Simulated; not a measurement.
# MgCl2 (SMILES [Cl][Mg][Cl]) at BCCD(T)/cc-pVTZ

What is the electronic atomisation energy of MgCl2 at BCCD(T)/cc-pVTZ? 

The results are computed with an electronic-structure code.

46 further runs of the same task are left out: 13 that didn't finish, 33 set aside as unsound or not needed.

## Step 1: The molecule

MgCl2 has 3 atoms, charge 0, and is taken as a singlet. As SMILES, `[Cl][Mg][Cl]`. The shape is that of a PBE0-D4/def2-TZVP optimisation.

Bond lengths: Cl1–Mg2 2.169 Å, Mg2–Cl3 2.169 Å. Angles: Cl1–Mg2–Cl3 179.9°.

## Step 2: The energy at BCCD(T)/cc-pVTZ

job.yaml

```yaml
crystal:
  periodic: [false, false, false]
  atoms:
    - symbol: Cl
      position_ang: [0.464200, 2.042800, 0.469200]
    - symbol: Mg
      position_ang: [-0.005100, -0.021200, -0.004700]
    - symbol: Cl
      position_ang: [-0.470100, -2.086400, -0.477600]
basis:
  gaussian:
    orbitals: cc-pVTZ
correlation:
  method: bccd_t
  frozen_orbitals: {Cl: 5, Mg: 1}
accuracy: high
scf:
  omitted_lower_state_checks: [cluster_reference, increment]
```

Started as:

```sh
$ dft run job.yaml --threads 1 --pin off --max-ram 3480MiB --events-out events.jsonl --progress --plain --runs-dir runs
```

The program printed (excerpt; [...] marks lines left out):

```text
Warning: RAYON_NUM_THREADS=1 ignored (pool sized by the plan → 1); use --threads N
Functional definition: HF
  name "HF"
[...]
1424 factors; integrals over basis functions are off by at most 3.3e-9 eV
[...]
mean field -30444.78097573 eV, -1118.8250646445 hartree, gradient 2.9e-8 eV, S^2 0.000000; 0 other end points of the search recorded, 0 dependent functions left out
11 core orbitals not correlated: weight in the atoms' cores, before any rotation towards them, 1.000 or more for the frozen orbitals, at most 0.000 for the correlated occupied ones
reference -30444.78097573 eV, -1118.8250646445 hartree; 12, 12 occupied and 79, 79 virtual orbitals, 1424 factors
second order -11.64420965 eV of doubles, -0.00000000 eV of singles
cycle   1  -12.29772343 eV  change   -6.5e-1 eV  update   5.5e-2
[...]
cycle  19  -12.53094467 eV  change  -5.4e-10 eV  update   1.2e-9
perturbative correction -0.48946836 eV, -0.0179876303 hartree
Total energy: -30457.80138876 eV, -1119.3035559976 hartree
Checks for a lower state left out: cluster_reference, increment
```

Run time: 14 s. Hardware: 1 thread of Arm Neoverse V2, shared host; peak memory 0.64 GiB.

## Step 3: The Cl atom

in.yaml

```yaml
crystal:
  periodic: [false, false, false]
  atoms:
    - {symbol: Cl, position_ang: [0.000000, 0.000000, 0.000000]}
basis:
  gaussian: {orbitals: cc-pVTZ}
magnetization: {spin_polarized: true, initial_magnetization: 1}
scf: {omitted_lower_state_checks: [cluster_reference, increment]}
accuracy: high
correlation: {method: bccd_t, frozen_orbitals: {Cl: 5}}
```

Started as:

```sh
$ dft run in.yaml --threads 1 --pin off --max-ram 3480MiB --events-out events.jsonl --progress --plain --runs-dir runs
```

The program printed (excerpt; [...] marks lines left out):

```text
Warning: RAYON_NUM_THREADS=1 ignored (pool sized by the plan → 1); use --threads N
[... 2 set-up lines as earlier in the session ...]
[...]
334 factors; integrals over basis functions are off by at most 4.0e-9 eV
[...]
mean field -12503.23561670 eV, -459.4854339163 hartree, gradient 3.4e-8 eV, S^2 0.759299; 3 other end points of the search recorded, 0 dependent functions left out
5 core orbitals not correlated: weight in the atoms' cores, before any rotation towards them, 1.000 or more for the frozen orbitals, at most 0.000 for the correlated occupied ones
reference -12503.23561670 eV, -459.4854339163 hartree; 4, 3 occupied and 25, 26 virtual orbitals, 334 factors
second order -4.29745688 eV of doubles, -0.00000000 eV of singles
cycle   1  -4.78673402 eV  change   -4.9e-1 eV  update   3.8e-2
[...]
cycle  16  -4.91862507 eV  change   1.3e-11 eV  update  2.8e-10
perturbative correction -0.15307306 eV, -0.0056253313 hartree
Total energy: -12508.30731484 eV, -459.6718153852 hartree
Checks for a lower state left out: cluster_reference, increment
```

It took 0.7 s on 1 thread of Arm Neoverse V2, shared host; peak memory 0.095 GiB.

## Step 4: The Mg atom

in.yaml

```yaml
crystal:
  periodic: [false, false, false]
  atoms:
    - {symbol: Mg, position_ang: [0.000000, 0.000000, 0.000000]}
basis:
  gaussian:
    orbitals: cc-pVTZ
correlation:
  method: bccd_t
  frozen_orbitals: {Mg: 1}
scf:
  omitted_lower_state_checks: [cluster_reference, increment]
accuracy: high
```

Run the same way, it converges to -199.66619 Eh (log not shown).

## Step 5: What came out

Level: BCCD(T)/cc-pVTZ, 11 core orbitals frozen.

| quantity | value |
| --- | --- |
| molecule: total energy | -1119.30356 Eh |
| molecule: correlation energy (11 core orbitals frozen) | -478.5 mEh |
| molecule: (T) correction | -17.99 mEh |
| Cl atom: total energy | -459.67182 Eh |
| Cl atom: correlation energy (5 core orbitals frozen) | -186.4 mEh |
| Cl atom: (T) correction | -5.63 mEh |
| Cl atom: ⟨S²⟩ of the reference determinant | 0.759 |
| Mg atom: total energy | -199.66619 Eh |
| Mg atom: correlation energy (1 core orbital frozen) | -52.8 mEh |
| Mg atom: (T) correction | -0.96 mEh |
| electronic atomisation energy | 7.993 eV |

**Reading.** Taking the molecule apart into free atoms costs 7.99 eV (184 kcal/mol), before zero-point energy and without spin-orbit coupling. The triples (molecule) make up 3.8 % of the correlation energy. The triples (Cl atom) make up 3.0 % of the correlation energy. The triples (Mg atom) make up 1.8 % of the correlation energy.
